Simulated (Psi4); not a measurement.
# CrCl2 (SMILES [Cl][Cr][Cl]): UHF/aug-cc-pVTZ (density fitting, sweep point 2)

Aim: the vertical quintet–triplet gap of CrCl2 at UHF/aug-cc-pVTZ (density fitting, sweep point 2), from 2 runs. 

The results are computed with Psi4 1.11.

**1. The molecule**

CrCl2 has 3 atoms, charge 0, and is taken as a quintet. As SMILES, `[Cl][Cr][Cl]`. Geometry: a GFN2-xTB relaxation, a rough one for these elements and not checked as a minimum.

Bond lengths: Cr1–Cl2 2.075 Å, Cr1–Cl3 2.075 Å. Angles: Cl2–Cr1–Cl3 179.9°.

**2. A single-point energy at UHF/aug-cc-pVTZ (density fitting, sweep point 2)**

calc.dat

```
memory 1600 MB

molecule {
  0 5
  Cr     0.000530     0.000300     0.000020
  Cl    -0.015450    -0.019270     2.075180
  Cl     0.014920     0.018970    -2.075210
  symmetry c1
}

set {
  basis aug-cc-pVTZ
  reference uhf
  puream true
  scf_type df
  maxiter 150
}

energy_value = energy("scf")
```

Command:

```console
$ psi4 -i calc.dat -o calc.out -n 1
```

calc.out:

```text
Psi4 1.11 release

   => Loading Basis Set <=

    Name: AUG-CC-PVTZ
    Role: ORBITAL
    Keyword: BASIS

         ---------------------------------------------------------
                                   SCF
                              UHF Reference
                        1 Threads,   1525 MiB Core
         ---------------------------------------------------------

  ==> Geometry <==

    Molecular point group: c1
    Full point group: Cs

    Geometry (in Angstrom), charge = 0, multiplicity = 5:

       Center              X                  Y                   Z               Mass
    ------------   -----------------  -----------------  -----------------  -----------------
         CR          -0.000524209607     0.000020084341    -0.000000000000    51.940506230000
         CL           0.023024189952     2.075200279836     0.000000000000    34.968852682000
         CL          -0.022245562394    -2.075230111837    -0.000000000000    34.968852682000

  Running in c1 symmetry.

  Rotational constants: A = 677258.45198  B =      0.05596  C =      0.05596 [cm^-1]
  Rotational constants: A = 20303697602.12024  B =   1677.75244  C =   1677.75230 [MHz]
  Nuclear repulsion =  244.911678831244728

  Charge       = 0
  Multiplicity = 5
  Electrons    = 58
  Nalpha       = 31
  Nbeta        = 27

  ==> Algorithm <==

  SCF Algorithm Type is DF.
  DIIS enabled.
  MOM disabled.
  Fractional occupation disabled.
  Guess Type is SAD.
  Energy threshold   = 1.00e-06
  Density threshold  = 1.00e-06
  Integral threshold = 1.00e-12

  ==> Primary Basis <==

  Basis Set: AUG-CC-PVTZ
    Blend: AUG-CC-PVTZ
    Number of shells: 57
    Number of basis functions: 193
    Number of Cartesian functions: 237
    Spherical Harmonics?: true
    Max angular momentum: 4

   => Loading Basis Set <=

    Name: (AUG-CC-PVTZ AUX)
    Role: JKFIT
    Keyword: DF_BASIS_SCF

  ==> Integral Setup <==

  DFHelper Memory: AOs need 0.167 GiB; user supplied 1.118 GiB.
  SCF_SUBTYPE=INCORE selected. In-core MEM_DF algorithm will be used.
  Using in-core AOs.

  ==> MemDFJK: Density-Fitted J/K Matrices <==

    J tasked:                   Yes
    K tasked:                   Yes
    wK tasked:                   No
    Memory [MiB]:              1144
    Algorithm:                 Core
    Schwarz Cutoff:           1E-12
    Mask sparsity (%):       0.2846
    Fitting Condition:        1E-10

   => Auxiliary Basis Set <=

  Basis Set: (AUG-CC-PVTZ AUX)
    Blend: AUG-CC-PVTZ-JKFIT + DEF2-UNIVERSAL-JKFIT
    Number of shells: 142
    Number of basis functions: 556
    Number of Cartesian functions: 737
    Spherical Harmonics?: true
    Max angular momentum: 6

  Minimum eigenvalue in the overlap matrix is 5.1317033814E-05.
  Reciprocal condition number of the overlap matrix is 7.8634755435E-06.
    Using symmetric orthogonalization.

  ==> Pre-Iterations <==

  SCF Guess: Superposition of Atomic Densities via on-the-fly atomic UHF (no occupation information).

   -------------------------
    Irrep   Nso     Nmo
   -------------------------
     A        193     193
   -------------------------
    Total     193     193
   -------------------------

  ==> Iterations <==

                           Total Energy        Delta E     RMS |[F,P]|

   @DF-UHF iter SAD: -1961.21942237087774   -1.96122e+03   0.00000e+00
   @DF-UHF iter   1: -1962.21236509744313   -9.92943e-01   4.61607e-03 ADIIS/DIIS
   @DF-UHF iter   2: -1962.33384491161837   -1.21480e-01   4.06356e-03 ADIIS/DIIS
   @DF-UHF iter   3: -1962.51056036348541   -1.76715e-01   4.49978e-04 ADIIS/DIIS
   @DF-UHF iter   4: -1962.51957716001971   -9.01680e-03   1.68259e-04 ADIIS/DIIS
   @DF-UHF iter   5: -1962.52046656190487   -8.89402e-04   4.86408e-05 DIIS
   @DF-UHF iter   6: -1962.52053914736143   -7.25855e-05   1.48928e-05 DIIS
   @DF-UHF iter   7: -1962.52055147590318   -1.23285e-05   5.76081e-06 DIIS
   @DF-UHF iter   8: -1962.52055429068150   -2.81478e-06   1.46314e-06 DIIS
   @DF-UHF iter   9: -1962.52055445521682   -1.64535e-07   5.00791e-07 DIIS
  Energy and wave function converged.

  ==> Post-Iterations <==

   @Spin Contamination Metric:   1.039660834E-02
   @S^2 Expected:                6.000000000E+00
   @S^2 Observed:                6.010396608E+00
   @S   Expected:                2.000000000E+00
   @S   Observed:                2.000000000E+00

    Orbital Energies [Eh]
    ---------------------

    Alpha Occupied:

       1A   -220.574269     2A   -104.793923     3A   -104.793919
       4A    -26.466834     5A    -22.396597     6A    -22.393841
       7A    -22.393841     8A    -10.523214     9A    -10.523208
      10A     -7.989389    11A     -7.989389    12A     -7.989384
      13A     -7.989384    14A     -7.988781    15A     -7.988775
      16A     -3.642671    17A     -2.450937    18A     -2.450937
      19A     -2.405407    20A     -1.069002    21A     -1.051666
      22A     -0.623272    23A     -0.623272    24A     -0.553098
      25A     -0.553098    26A     -0.537226    27A     -0.471098
      28A     -0.463081    29A     -0.463081    30A     -0.419090
      31A     -0.419090

    Alpha Virtual:

      32A     -0.012344    33A      0.024178    34A      0.024178
      35A      0.031398    36A      0.032229    37A      0.071309
      38A      0.071309    39A      0.075731    40A      0.075731
      41A      0.079979    42A      0.080305    43A      0.080305
      44A      0.111615    45A      0.122289    46A      0.149650
      47A      0.165175    48A      0.165175    49A      0.208081
      50A      0.208081    51A      0.211717    52A      0.211717
      53A      0.219197    54A      0.249230    55A      0.249230
      56A      0.268063    57A      0.308624    58A      0.313792
      59A      0.321871    60A      0.321871    61A      0.344249
      62A      0.344249    63A      0.403690    64A      0.427720
      65A      0.427720    66A      0.469340    67A      0.472230
      68A      0.472230    69A      0.481701    70A      0.519377
      71A      0.519377    72A      0.592816    73A      0.611649
      74A      0.611649    75A      0.684933    76A      0.684933
      77A      0.716100    78A      0.716100    79A      0.757496
      80A      0.757496    81A      0.757842    82A      0.811423
      83A      0.811423    84A      0.844751    85A      0.844751
      86A      0.866743    87A      0.899985    88A      0.899985
      89A      0.948517    90A      0.948517    91A      0.967660
      92A      1.002301    93A      1.002301    94A      1.009760
      95A      1.009766    96A      1.010685    97A      1.044897
      98A      1.146481    99A      1.164262   100A      1.164263
     101A      1.183646   102A      1.183646   103A      1.232745
     104A      1.232745   105A      1.308334   106A      1.308334
     107A      1.310183   108A      1.310183   109A      1.399248
     110A      1.471213   111A      1.497605   112A      1.523708
     113A      1.523708   114A      1.632043   115A      1.632043
     116A      1.807872   117A      1.807872   118A      1.865245
     119A      1.920506   120A      1.920506   121A      1.977931
     122A      1.977931   123A      2.096531   124A      2.184087
     125A      2.184087   126A      2.319620   127A      2.319620
     128A      2.343148   129A      2.374358   130A      2.374358
     131A      2.442980   132A      2.497732   133A      2.497732
     134A      2.551983   135A      2.551983   136A      2.586895
     137A      2.586895   138A      2.597168   139A      2.597168
     140A      2.661591   141A      2.696171   142A      2.696171
     143A      2.708182   144A      2.708182   145A      2.708815
     146A      2.708815   147A      2.731864   148A      2.895867
     149A      2.964142   150A      2.964142   151A      3.086832
     152A      3.086832   153A      3.100387   154A      3.100387
     155A      3.120492   156A      3.120494   157A      3.145975
     158A      3.145975   159A      3.157657   160A      3.242408
     161A      3.242408   162A      3.309676   163A      3.370133
     164A      3.370133   165A      3.462608   166A      3.704027
     167A      3.704027   168A      3.706744   169A      3.706745
     170A      4.025681   171A      4.128913   172A      4.128913
     173A      4.244531   174A      5.319248   175A      6.547954
     176A      6.547954   177A      6.557317   178A      6.557317
     179A      6.675325   180A      6.747146   181A      6.747147
     182A      6.836603   183A      6.981145   184A      6.981145
     185A      6.995437   186A      6.995437   187A      7.120991
     188A      7.120991   189A      7.313528   190A      7.458000
     191A      7.458002   192A      7.784203   193A      8.427225

    Beta Occupied:

       1A   -220.573716     2A   -104.793627     3A   -104.793623
       4A    -26.376022     5A    -22.322404     6A    -22.294853
       7A    -22.294853     8A    -10.522953     9A    -10.522948
      10A     -7.990284    11A     -7.990278    12A     -7.987788
      13A     -7.987788    14A     -7.987783    15A     -7.987783
      16A     -3.343941    17A     -2.119178    18A     -2.045963
      19A     -2.045963    20A     -1.063938    21A     -1.046878
      22A     -0.522747    23A     -0.470136    24A     -0.459998
      25A     -0.459998    26A     -0.452809    27A     -0.452809

    Beta Virtual:

      28A      0.001824    29A      0.024668    30A      0.024668
      31A      0.031448    32A      0.043360    33A      0.068403
      34A      0.068403    35A      0.075524    36A      0.075524
      37A      0.080725    38A      0.086957    39A      0.086957
      40A      0.111887    41A      0.142140    42A      0.149751
      43A      0.165845    44A      0.165845    45A      0.175696
      46A      0.175696    47A      0.191734    48A      0.191734
      49A      0.225687    50A      0.229261    51A      0.229261
      52A      0.230244    53A      0.230244    54A      0.309913
      55A      0.312511    56A      0.329672    57A      0.346603
      58A      0.346603    59A      0.360385    60A      0.360385
      61A      0.371540    62A      0.371540    63A      0.404615
      64A      0.430092    65A      0.430092    66A      0.475357
      67A      0.475357    68A      0.478557    69A      0.500374
      70A      0.557705    71A      0.557705    72A      0.612517
      73A      0.625648    74A      0.625648    75A      0.688645
      76A      0.688646    77A      0.749452    78A      0.749452
      79A      0.770041    80A      0.770041    81A      0.777436
      82A      0.839212    83A      0.839212    84A      0.855102
      85A      0.855102    86A      0.871489    87A      0.953567
      88A      0.953567    89A      0.959545    90A      0.959545
      91A      0.969150    92A      1.013473    93A      1.046780
      94A      1.046780    95A      1.050010    96A      1.078477
      97A      1.078477    98A      1.162257    99A      1.185135
     100A      1.185135   101A      1.220288   102A      1.220288
     103A      1.234652   104A      1.234652   105A      1.317715
     106A      1.317715   107A      1.320797   108A      1.320797
     109A      1.401045   110A      1.493328   111A      1.524943
     112A      1.524943   113A      1.526707   114A      1.642329
     115A      1.642329   116A      1.829623   117A      1.829624
     118A      1.886625   119A      2.031421   120A      2.031421
     121A      2.092606   122A      2.092606   123A      2.141859
     124A      2.249594   125A      2.249594   126A      2.346767
     127A      2.346767   128A      2.358378   129A      2.403267
     130A      2.403267   131A      2.476531   132A      2.508973
     133A      2.508973   134A      2.555786   135A      2.555786
     136A      2.619403   137A      2.619404   138A      2.662392
     139A      2.662393   140A      2.665600   141A      2.700345
     142A      2.700345   143A      2.713337   144A      2.713337
     145A      2.725409   146A      2.725409   147A      2.737719
     148A      2.902386   149A      2.970699   150A      2.970699
     151A      3.089535   152A      3.089535   153A      3.103027
     154A      3.103027   155A      3.137735   156A      3.137737
     157A      3.147845   158A      3.147845   159A      3.176811
     160A      3.243765   161A      3.243765   162A      3.319312
     163A      3.376096   164A      3.376096   165A      3.497012
     166A      3.735146   167A      3.735146   168A      3.873350
     169A      3.873350   170A      4.044605   171A      4.269421
     172A      4.269433   173A      4.278139   174A      5.360324
     175A      6.677162   176A      6.777183   177A      6.777183
     178A      6.805768   179A      6.805768   180A      6.843173
     181A      6.910764   182A      6.910766   183A      7.085551
     184A      7.085551   185A      7.111797   186A      7.111797
     187A      7.218061   188A      7.218061   189A      7.419072
     190A      7.529903   191A      7.529905   192A      7.834961
     193A      8.506820

    Final Occupation by Irrep:
              A
    DOCC [    27 ]
    SOCC [     4 ]
    NA   [    31 ]
    NB   [    27 ]

  @DF-UHF Final Energy: -1962.52055445521682

   => Energetics <=

    Nuclear Repulsion Energy =            244.9116788312447284
    One-Electron Energy =               -3196.9626099112265365
    Two-Electron Energy =                 989.5303766247648127
    Total Energy =                      -1962.5205544552168249

  UHF NO Occupations:
  HONO-2 :   29  A 1.0000000
  HONO-1 :   30  A 1.0000000
  HONO-0 :   31  A 1.0000000
  LUNO+0 :   32  A 0.0022944
  LUNO+1 :   33  A 0.0008028
  LUNO+2 :   34  A 0.0008028
  LUNO+3 :   35  A 0.0004891

Computation Completed

Properties will be evaluated at   0.000000,   0.000000,   0.000000 [a0]

Properties computed using the SCF density matrix

 Multipole Moments:

 ------------------------------------------------------------------------------------
     Multipole            Electronic (a.u.)      Nuclear  (a.u.)        Total (a.u.)
 ------------------------------------------------------------------------------------

 L = 1.  Multiply by 2.5417464519 to convert [e a0] to [Debye]
 Dipole X            :         -0.0030992            0.0012390           -0.0018602
 Dipole Y            :          0.0001699           -0.0000475            0.0001225
 Dipole Z            :         -0.0000000            0.0000000           -0.0000000
 Magnitude           :                                                    0.0018643

 ------------------------------------------------------------------------------------

	total time  =         13 seconds =       0.22 minutes

    Psi4 run time: 0:00:13.13
```

It took 14 s on 1 thread of Intel Xeon 6975P-C (Granite Rapids), shared host; peak memory 0.87 GiB.

[end of part 1 of 2]
